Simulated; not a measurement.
I need energies of removing a hydrogen of C₃H₅NS, SMILES C=C=NCS. Use the program's Python interface. Settings (for the species named): CAM-B3LYP, def2-SVP basis, multiplicity 1.

```xyz
10

C    -0.3872    0.3687   -2.0438
C    -0.0995   -0.2880   -1.0187
N     0.1901   -0.9247   -0.1028
C    -0.1109   -0.3694    1.2108
S     0.9593    0.8065    1.9548
H    -0.9710   -0.0325   -2.8765
H    -0.1359    1.4611   -2.1203
H    -1.1437    0.0942    1.1618
H    -0.2635   -1.2045    1.9534
H     2.0455    0.0374    1.8841
```

`bde_c3h5ns.py`:
```python
# -*- coding: utf-8 -*-
"""X-H bond energies of C3H5NS without relaxation."""

import dft as az
from ase import Atoms


def energy(molecule, charge=0, unpaired=0):
    calc = molecule.calculation().basis(gaussian="def2-SVP").functional("cam_b3lyp")
    if charge:
        calc = calc.charge(charge)
    if unpaired:
        calc = calc.spin("collinear", total=unpaired)
    report = calc.run().report
    if report["published_state_doubts"]:
        print("  doubts:", report["published_state_doubts"])
    return report["free_energy_ev"]

def without(molecule, index):
    rest = az.Crystal.molecule()
    for i, site in enumerate(molecule.cartesian_sites):
        if i != index:
            rest = rest.atom(site.symbol, site.position_ang)
    return rest

atoms = Atoms(["C", "C", "N", "C", "S", "H", "H", "H", "H", "H"], positions=[
    (-0.3872, 0.3687, -2.0438),
    (-0.0995, -0.288, -1.0187),
    (0.1901, -0.9247, -0.1028),
    (-0.1109, -0.3694, 1.2108),
    (0.9593, 0.8065, 1.9548),
    (-0.971, -0.0325, -2.8765),
    (-0.1359, 1.4611, -2.1203),
    (-1.1437, 0.0942, 1.1618),
    (-0.2635, -1.2045, 1.9534),
    (2.0455, 0.0374, 1.8841),
])
system = az.Crystal.molecule_from_ase(atoms)

whole = energy(system, 0)
hydrogen = energy(az.Crystal.molecule().atom("H", (0, 0, 0)), 0, 1)
print(f"E(molecule) = {whole:.5f} eV, E(H) = {hydrogen:.5f} eV")
for index in [6, 8, 9]:
    radical = energy(without(system, index), 0, 1)
    print(f"H{index}: homolysis {23.060548 * (radical + hydrogen - whole):.1f} kcal/mol")
```

```console
$ python bde_c3h5ns.py
E(molecule) = -15505.84217 eV, E(H) = -13.54842 eV
H6: homolysis 105.9 kcal/mol
H8: homolysis 101.4 kcal/mol
H9: homolysis 86.7 kcal/mol
```

What to keep in mind:
- Total energies depend on the basis set; only differences at equal settings carry meaning.
- The geometry is a force-field or estimated start, not a minimum of this method, and the basis set is short of its limit. All parts are taken at fixed geometry, without zero-point energy.
- It ran for 56 s on 1 thread of Arm Neoverse N1, with other jobs on the host, peak memory 0.35 GiB.
